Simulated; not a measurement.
Predict the output of the script below (Python API).

`c2h6b2o_bde.py`:
```python
# -*- coding: utf-8 -*-
"""Cost of removing each kind of hydrogen from C2H6B2O, fragments frozen."""

import dft


def energy(molecule, charge=0, unpaired=0):
    calc = molecule.calculation().basis(gaussian="def2-SVPD").functional("CAM-B3LYP")
    if charge:
        calc = calc.charge(charge)
    if unpaired:
        calc = calc.spin("collinear", total=unpaired)
    report = calc.run(threads=1, backend="cpu").report
    if report["published_state_doubts"]:
        print("  doubts:", report["published_state_doubts"])
    return report["free_energy_ev"]

def without(molecule, index):
    rest = dft.Crystal.molecule()
    for i, site in enumerate(molecule.cartesian_sites):
        if i != index:
            rest = rest.atom(site.symbol, site.position_ang)
    return rest

geometry_ang = [
    ("B", [-1.2515, 0.9119, 0.383]),
    ("C", [-0.3466, -0.2895, 0.6317]),
    ("C", [1.0659, 0.0193, 0.6089]),
    ("B", [0.5659, -0.7209, -0.6754]),
    ("O", [0.6108, -1.351, -2.0088]),
    ("H", [-1.5484, 1.7025, 1.2645]),
    ("H", [-1.9981, 0.9494, -0.5581]),
    ("H", [-0.6277, -1.105, 1.2811]),
    ("H", [1.4185, 1.0764, 0.4391]),
    ("H", [1.7414, -0.6503, 1.2575]),
    ("H", [0.4352, -0.5997, -2.6029]),
]
system = dft.Crystal.molecule()
for symbol, xyz in geometry_ang:
    system = system.atom(symbol, xyz)

whole = energy(system, 0)
hydrogen = energy(dft.Crystal.molecule().atom("H", (0, 0, 0)), 0, 1)
print(f"E(molecule) = {whole:.5f} eV, E(H) = {hydrogen:.5f} eV")
for index in [6, 7, 9]:
    radical = energy(without(system, index), 0, 1)
    print(f"H{index}: homolysis {(radical + hydrogen - whole):.3f} eV")
    anion = energy(without(system, index), -1)
    print(f"H{index}: loss of a proton {(anion - whole):.3f} eV")
```

Running `python c2h6b2o_bde.py` prints:
```text
E(molecule) = -5562.29894 eV, E(H) = -13.54842 eV
H6: homolysis 4.378 eV
H6: loss of a proton 17.945 eV
H7: homolysis 4.186 eV
H7: loss of a proton 16.083 eV
H9: homolysis 4.353 eV
H9: loss of a proton 16.728 eV
```

What to keep in mind:
- Total energies depend on the basis set; only differences at equal settings carry meaning.
- The geometry is a force-field or estimated start, not a minimum of this method, and the basis set is short of its limit. All parts are taken at fixed geometry, without zero-point energy.
- The whole script took 64 s on 1 thread of Arm Neoverse V1, on a shared host, peak memory 0.48 GiB.
